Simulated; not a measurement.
# Al4Cu: further runs on a relaxed guess, part 3 of 3

Aim: for this structure of Al4Cu, see whether it has a gap, which orbitals make up the states near it and how charge is shared, tighten the relaxation, compute its phonons and repeat the electronic structure at other levels of theory.

DFT PBE, scalar-relativistic, plane waves, PAW.

### Step 6. Level of theory: r2SCAN

Input file input.yaml:

```yaml
crystal:
  lattice:
    - [-1.4165763331, 1.4165763331, 9.5563277199]
    - [1.4165763331, -1.4165763331, 9.5563277199]
    - [1.4165763331, 1.4165763331, -9.5563277199]
  atoms:
    - { symbol: Al, position: [0.5880348408, 0.5880348408, 0.0] }
    - { symbol: Al, position: [0.1960745578, 0.1960745578, 0.0] }
    - { symbol: Al, position: [0.8039254422, 0.8039254422, 0.0] }
    - { symbol: Al, position: [0.4119651592, 0.4119651592, 0.0] }
    - { symbol: Cu, position: [0.0, 0.0, 0.0] }
basis:
  ecutwfc: 500
kpoints:
  mp_grid: { grid: [18, 18, 18] }
  band_path:
    path:
      - [[0.0, 0.0, 0.0], [0.0, 0.0, 0.5], [0.25, 0.25, 0.25], [0.0, 0.5, 0.0], [0.0, 0.0, 0.0], [0.5, 0.5, -0.5], [0.25549336, 0.74450664, -0.25549336]]
      - [[-0.25549336, 0.25549336, 0.25549336], [0.0, 0.0, 0.0]]
      - [[0.0, 0.0, 0.5], [-0.01098672, 0.01098672, 0.5]]
      - [[0.5, 0.5, -0.01098672], [0.5, 0.5, -0.5]]
    npoints: 14
hamiltonian:
  xc: r2scan
scf:
  occupations: { method: gaussian, width: 0.1 }
  n_extra_bands: 12
output:
  forces: true
  stress: true
  eigenvalues: true
  populations: true
  dos: { projected: true, de: 0.02, nscf_kmesh: { grid: [22, 22, 22] } }
  bader: true
  write_density: true
  write_potential: true
  elf: true
  volumetric_format: npy
```

Run with:

```console
$ dft run input.yaml --threads 1 --pin off --max-ram 2560MiB --backend cpu --events-out ev --progress --plain --runs-dir out
```

Log:

```text
Warning: RAYON_NUM_THREADS=1 ignored (pool sized by the plan → 1); use --threads N
basis.fft_grid_basis auto: the FFT boxes are laid along the combinations [[1, -1, 0], [0, 1, 0], [1, 0, 1]] of the cell's own vectors, 4.007, 9.764 and 2.833 Å long. The dense box has 30×72×24 points. Along the cell's own vectors, as sized, it would have 72×72×72, 7.20 times as many. Of the 16 symmetry operations that the crystal satisfies within crystal.symmetry.tolerance (time reversal apart; of a slab, those that keep its plane) the dense box along the cell's own vectors carries 16, and the one as laid loses 14 of those. basis.fft_grid_basis: typed keeps the cell's own vectors: state it where this run's energies or levels are differenced outside the engine with another run's, or held beside a run that keeps those vectors. Those combinations have planes normal to reciprocal vector 3, as the cell's own vectors have. Each planar average written beside output.write_density, output.write_potential has a row for each plane of the box: 24. The volumetric files lie along those combinations, not along the cell's own vectors: a cube or XSF file states them, and fields.json those of NumPy files.
scf.n_extra_bands = 12 over 16 filled bands (N_el = 31.0): the run solves 28 bands
Engine: dft, x86_64-unknown-linux-gnu
Pseudopotentials: kind: paw
Pseudopotential: Al, paw, valence charge 3, recommended cutoff 500 eV (meta_gga), Al.paw
Pseudopotential: Cu, paw, valence charge 19, recommended cutoff 500 eV (meta_gga), Cu.paw
Functional definition: r2SCAN
  parameter k0 = 0.174
  parameter k1 = 0.065
  parameter a1 = 4.9479
  exchange = r2scan_x(k0 = k0, k1 = k1, a1 = a1)
  correlation = r2scan_c
Crystal: 5 atoms, lattice volume = 76.706 Å³
Basis set: ecut = 500 eV, 1927 PW (Γ), FFT grids on a1−a2, a2, a1+a3, exchange–correlation on 120×288×96 points (64 copies of the dense FFT grid, shifted against one another)
Bands: 28, of which v1, the nominal top of the filled ones, is band 16 counted from 1 (15 counted from 0)
Symmetry: 16 space group operations
Space group: I4/mmm (ITA 139), of the structure as read, at distance tolerance 4.2e-5 Å
k-points: 480 of 5832
Non-local potential: Al, projectors of the file, l = 0: 2, l = 1: 2, l = 2: 1
Non-local potential: Cu, projectors of the file, l = 0: 3, l = 1: 2, l = 2: 3, l = 3: 1
PAW form: soft (Blöchl's): semilocal exchange-correlation on the pseudo side does not see the compensation charge
PAW frozen core: Al, regenerated for the run's functional (the file was generated under x = pbe(κ = 0.804, μ = 0.2195149727645171), c = pbe(β = 0.06672455060314922))
PAW frozen core: Cu, regenerated for the run's functional (the file was generated under x = pbe(κ = 0.804, μ = 0.2195149727645171), c = pbe(β = 0.06672455060314922))
PAW one-centre angular grid: Al, 302 points (default); XC on 160 Gauss nodes
PAW one-centre angular grid: Cu, 590 points (default); XC on 160 Gauss nodes
Initial density: superposition of atomic densities (neutral atoms: chi_scale 0, normalization atom), corrected by the library's trained network
Initial wavefunctions: pseudopotential atomic-orbital guess
Functional: x = r2scan, c = r2scan; τ floored in thin density (d = 2e-4 eV/Å³)
SCF iter   1: F=—  HF=-8793.208956 eV  |F-HF|=—  |Δ(HF+E_count)|=         —  Δρ=2.04e-2  dr2=3.23e-1  dr2_τ=1.82e-2  ethr=1.77e-3  ⟨swp⟩=6.7  Hψ=73551  notcnv=0  defer=663
preconditioner: auto → Kerker (q_TF=auto, 2.346 Å⁻¹)  [metal: Δε(μ)=0.004 eV  Ē_g=10.828 eV  σ=0.100 eV  W_gap=0.02  n_scr=14 (ndim 8)  ℏωp=20.3 eV  f_vac=0.000  D(μ)=1.82/eV (n_scr^D=6)]
SCF iter   2: F=—  HF=-8793.248528 eV  |F-HF|=—  |Δ(HF+E_count)|=   3.96e-2  Δρ=1.85e-2  dr2=1.49e-1  dr2_τ=1.24e-3  ethr=1.04e-3  ⟨swp⟩=2.0  Hψ=24565  notcnv=0  defer=2744
SCF iter   3: F=—  HF=-8793.211258 eV  |F-HF|=—  |Δ(HF+E_count)|=   3.73e-2  Δρ=4.26e-3  dr2=2.91e-2  dr2_τ=3.95e-5  ethr=4.81e-4  ⟨swp⟩=2.0  Hψ=18135  notcnv=0  defer=2745
SCF iter   4: F=—  HF=-8793.207281 eV  |F-HF|=—  |Δ(HF+E_count)|=   3.98e-3  Δρ=1.71e-3  dr2=1.53e-3  dr2_τ=1.41e-5  ethr=9.39e-5  ⟨swp⟩=1.0  Hψ=17272  notcnv=0  defer=2743
SCF iter   5: F=—  HF=-8793.207435 eV  |F-HF|=—  |Δ(HF+E_count)|=   1.54e-4  Δρ=6.54e-4  dr2=6.74e-4  dr2_τ=1.56e-6  ethr=4.94e-6  ⟨swp⟩=2.2  Hψ=14518  notcnv=0  defer=2743
SCF iter   6: F=—  HF=-8793.207339 eV  |F-HF|=—  |Δ(HF+E_count)|=   9.55e-5  Δρ=2.35e-4  dr2=5.01e-5  dr2_τ=1.48e-7  ethr=2.17e-6  ⟨swp⟩=1.0  Hψ=10697  notcnv=0  defer=2743
SCF iter   7: F=—  HF=-8793.207335 eV  |F-HF|=—  |Δ(HF+E_count)|=   4.60e-6  Δρ=4.16e-5  dr2=1.43e-6  dr2_τ=5.79e-9  ethr=1.62e-7  ⟨swp⟩=1.1  Hψ=10757  notcnv=0  defer=2743
SCF iter   8: F=—  HF=-8793.207334 eV  |F-HF|=—  |Δ(HF+E_count)|=   1.19e-7  Δρ=2.13e-5  dr2=3.56e-7  dr2_τ=7.71e-10  ethr=4.62e-9  ⟨swp⟩=2.5  Hψ=15934  notcnv=0  defer=2743
SCF iter   9: F=-8793.207334 eV  HF=-8793.207334 eV  |F-HF|=7.99e-9  |Δ(HF+E_count)|=   1.47e-8  Δρ=4.12e-6  dr2=1.32e-8  dr2_τ=5.93e-11  ethr=3.23e-10  ⟨swp⟩=12.5  Hψ=82027  notcnv=0
SCF 1 converged in 9 iterations: F = -8793.207334 eV  dr2 = 1.32e-8
NSCF: frozen V_eff on 130 k-points
NSCF: frozen V_eff on 834 k-points
SCF converged after 9 iterations
Free energy (F): -8793.207334 eV
Harris-Foulkes:  -8793.207334 eV  (|F-HF|=7.99e-9)
Internal energy: -8793.197689 eV  (E = F + TS)
E sigma→0 (E₀):  -8793.202512 eV
Entropy (-TS):   -0.009645 eV (-1.929 meV/atom)
Fermi energy:    9.596703 eV
--- Per-component energies (eV) ---
  E_band       = -481.285720
  E_kinetic    = 391.917491
  E_local      = -8548.998283  (includes V_loc(G=0)·N_el)
  E_nonlocal   = 430.163101
  E_hartree    = 3990.918213
  E_xc         = -231.124748
  E_vxc        = -250.538000  (∫ρ·V_xc dr)
  E_paw        = -3567.841995  (= ΣΔE_a)
  E_vpaw       = -499.952181  (= ΣTr[D̂ρ^β])
  E_aug_tail   = 0.000140  (compensation charges beyond the density's cutoff)
  E_vtau       = 14.272684  (kinetic-family band-sum trace: ∫τ·v_τ [+ j·A + Jᵃ·Aᵃ] dr)
  E_ewald      = -1257.690069
  E_core_change = -0.541540  (= ΣΔE_core)
  E_smearing   = -0.009645  (= −TS)
  E_closure    = 0.000000  (closes the sum)
  Σ components = -8793.207334   (vs F -8793.207334, Δ=0.00e0)
--- Forces (eV/Å), atoms counted from 1 ---
  atom   1  Al     0.00000000    -0.00000000    -0.07135890
  atom   2  Al     0.00000000     0.00000000    -0.00146643
  atom   3  Al     0.00000000     0.00000000     0.00146643
  atom   4  Al     0.00000000    -0.00000000     0.07135890
  atom   5  Cu    -0.00000000    -0.00000000     0.00000000
  max |Σ_I F_I| component: 1.19e-18 eV/Å
--- Stress (GPa, compression-positive) ---
       -3.247998       0.000000       0.000000
        0.000000      -3.247998      -0.000000
       -0.000000      -0.000000      -3.431678
  P = ⅓ Tr σ = -3.3092 GPa (-33.092 kbar)
--- Band table (eV; the first three rows and the last of 480) ---
  k-point 0: bands = ["-107.9248", "-63.7782", "-63.7042", "-63.7042", "-2.2211", "-0.6247", "-0.3579", "3.9051", "4.6225", "5.0097", "5.8659", "5.8659", "6.0368", "6.2358", "12.5950", "13.9173", "15.6300", "16.3353", "16.3353", "16.4899", "16.4899", "16.6849", "18.6064", "19.5381", "19.5381", "19.6052", "19.6052", "20.1952"]
  k-point 1: bands = ["-107.9248", "-63.7781", "-63.7047", "-63.7047", "-2.0996", "-0.5087", "-0.2361", "4.0007", "4.6717", "5.0306", "5.8384", "5.9319", "6.0726", "6.2059", "12.7099", "13.9662", "14.0727", "14.7424", "15.6089", "15.9383", "17.2197", "17.9738", "18.1420", "18.8028", "18.9246", "18.9505", "21.0277", "21.1030"]
  k-point 2: bands = ["-107.9246", "-63.7778", "-63.7061", "-63.7060", "-1.7361", "-0.1619", "0.1274", "4.2723", "4.7933", "5.0939", "5.7580", "6.1092", "6.1580", "6.1981", "12.4323", "13.0077", "13.0937", "13.9301", "14.3331", "15.0629", "15.7015", "16.5536", "17.4779", "17.6971", "20.4170", "20.9826", "21.9527", "22.3243"]
  k-point 479: bands = ["-107.9248", "-63.7782", "-63.7042", "-63.7042", "-1.8492", "-1.7226", "1.4978", "1.7041", "5.0097", "5.2049", "5.8658", "5.8658", "6.2358", "7.5868", "9.8237", "15.6296", "16.0012", "16.0012", "16.7375", "17.5355", "17.5355", "17.7069", "17.7069", "17.7557", "18.3772", "18.7566", "20.1636", "21.0265"]
--- Löwdin populations: 5 sites ---
  site symbol       q [e]
     0     Al      3.2304
     1     Al      2.9453
     2     Al      2.9453
     3     Al      3.2304
     4     Cu     18.3492
  spilling = 0.009655 (of n_electrons = 31.000000)
--- Bader charges: 5 sites ---
  site symbol  charge [e]  shift [e]
     0     Al      0.5859     0.0007
     1     Al      0.0133     0.0000
     2     Al      0.0133     0.0000
     3     Al      0.5859     0.0007
     4     Cu     -1.1984     0.0014
  estimated error of the sums over rays = 4.6e-4 e
```

Wall time 4.4 min (1 thread of Intel Xeon at 2.70GHz, shared host); peak memory 1.8 GiB.

Site by site:

| atom | Löwdin electrons | Bader charge (e) | Bader volume (Å³) |
| --- | --- | --- | --- |
| Al1 | 3.23 | +0.59 | 13.1 |
| Al2 | 2.95 | +0.01 | 16.5 |
| Al3 | 2.95 | +0.01 | 16.5 |
| Al4 | 3.23 | +0.59 | 13.1 |
| Cu5 | 18.35 | -1.20 | 17.6 |

The Löwdin counts miss 0.30 of the 31 electrons, which the atomic orbitals do not span, so they are no charges.

From bands.tsv, the levels nearest the Fermi level at the path's corners, in eV from the Fermi level:

| point | band 13 | band 14 | band 15 | band 16 | band 17 | band 18 | band 19 | band 20 |
| --- | --- | --- | --- | --- | --- | --- | --- | --- |
| Γ | -3.56 | -3.36 | 3.00 | 4.32 | 6.03 | 6.74 | 6.74 | 6.89 |
| X | -1.16 | -1.09 | -1.02 | -0.96 | -0.01 | 0.00 | 0.94 | 1.24 |
| P | -1.86 | -1.07 | -1.04 | -0.08 | -0.08 | -0.01 | 0.00 | 2.01 |
| N | -3.63 | -3.52 | -2.43 | -1.98 | -0.72 | 1.25 | 2.38 | 5.55 |
| Γ | -3.56 | -3.36 | 3.00 | 4.32 | 6.03 | 6.74 | 6.74 | 6.89 |
| M | -3.36 | -2.01 | 0.23 | 6.03 | 6.41 | 6.41 | 7.14 | 7.94 |
| S | -3.63 | -3.39 | -2.64 | -2.25 | 0.07 | 0.60 | 3.00 | 4.30 |
| S0 | -3.63 | -3.39 | -2.64 | -2.25 | 0.07 | 0.60 | 3.00 | 4.30 |
| Γ | -3.56 | -3.36 | 3.00 | 4.32 | 6.03 | 6.74 | 6.74 | 6.89 |
| X | -1.16 | -1.09 | -1.02 | -0.96 | -0.01 | 0.00 | 0.94 | 1.24 |
| R | -1.15 | -1.01 | -0.98 | -0.95 | -0.02 | 0.05 | 0.89 | 1.17 |
| G | -1.15 | -1.01 | -0.98 | -0.95 | -0.02 | 0.05 | 0.89 | 1.17 |
| M | -3.36 | -2.01 | 0.23 | 6.03 | 6.41 | 6.41 | 7.14 | 7.94 |

States per cell in windows of 1 eV, from dos.tsv and pdos.tsv (zero at the Fermi level):

```csv
from,to,total,Al 3s,Al 3p,Cu 3d
-8,-7,1.14,0.32,0.69,0.05
-7,-6,1.40,0.36,0.78,0.18
-6,-5,2.12,0.43,0.84,0.77
-5,-4,5.20,0.24,1.13,3.75
-4,-3,5.32,0.25,0.88,4.11
-3,-2,1.97,0.33,1.05,0.51
-2,-1,1.78,0.39,1.07,0.20
-1,0,1.56,0.35,0.95,0.10
0,1,1.80,0.47,0.99,0.08
1,2,1.86,0.49,1.01,0.05
2,3,1.90,0.50,1.01,0.04
3,4,2.05,0.50,1.09,0.04
4,5,2.21,0.46,1.19,0.03
5,6,2.28,0.39,1.24,0.02
```

Below -8 eV lie 11 or so more states.

The maps below are laid out on this run's own conventional cell (a, b, c = 2.833, 2.833, 19.113 Å).

Density in a lattice plane of the grid's cell (edges 2.83 and 19.11 Å, at 0.000 of the third edge), which holds Al and Cu.

Ten even steps from '0' (0.06 e/Å³) to '9' (70.12 e/Å³):
```
000000
000000
000000
000000
000000
000000
000000
000000
000000
000000
000000
000000
000000
000000
000000
000000
000000
000000
000000
910001
```
Columns run along the first of these edges and rows up along the second, over one cell in 6 and 20 even steps from the bottom left corner. Atoms in the plane (fractional): Al at (0.00, 0.59), Al at (0.00, 0.20), Al at (0.00, 0.80), Al at (0.00, 0.41), Cu at (0.00, 0.00).

ELF in the same plane.

Ten even steps from ' ' (0.06) to '@' (0.93):
```
....==++==..
::--++**++--
--++******++
    ++**++  
==++******++
..::++**++::
++++******++
    ++**++  
..==**++**==
::::::::::::
..==**++**==
    ++**++  
++++******++
..::++**++::
==++******++
    ++**++  
--++******++
::--++**++--
....==++==..
@@==..::..==
```
Columns run along the first of these edges and rows up along the second, over one cell in 6 and 20 even steps from the bottom left corner. Atoms in the plane (fractional): Al at (0.00, 0.59), Al at (0.00, 0.20), Al at (0.00, 0.80), Al at (0.00, 0.41), Cu at (0.00, 0.00).

Both are smooth fields of the valence electrons: close to the nuclei they are not physical.

The highest ELF values outside the cores: 0.66 beside Al, off the lines to its neighbours, 1.1 Å from Al; 0.63 on the Al–Al line, 1.3 Å from Al.

### Step 7. The levels side by side

| level | gap (eV) | pressure (GPa) | CPU time | against the first |
| --- | --- | --- | --- | --- |
| PBE | 0.00 | 0.0 | 4 min | × 1 |
| r2SCAN | 0.00 | -3.3 | 4.4 min | × 1.1 |

All at the geometry relaxed with the first.

### Step 8. Outcome

The summary covers parts 1 to 3.

```
                          quantity                          value
                               gap                   none (metal)
         states at the Fermi level           1.77 per eV per cell
                     Bader charges  Al +0.01 to +0.54, Cu -1.11 e
                      gap (r2SCAN)                   none (metal)
states at the Fermi level (r2SCAN)           1.69 per eV per cell
            Bader charges (r2SCAN)  Al +0.01 to +0.59, Cu -1.20 e
```

In words: There is no gap at this level. Of the projected weight within 0.25 eV of the Fermi level, the largest part is Al 3p (61 %) and Al 3s (28 %). Charge transfer between the atoms is strong (Bader charges up to 1.1 e). All levels find a metal. At this fixed cell r2SCAN gives -3.3 GPa, so it would relax to a smaller volume.
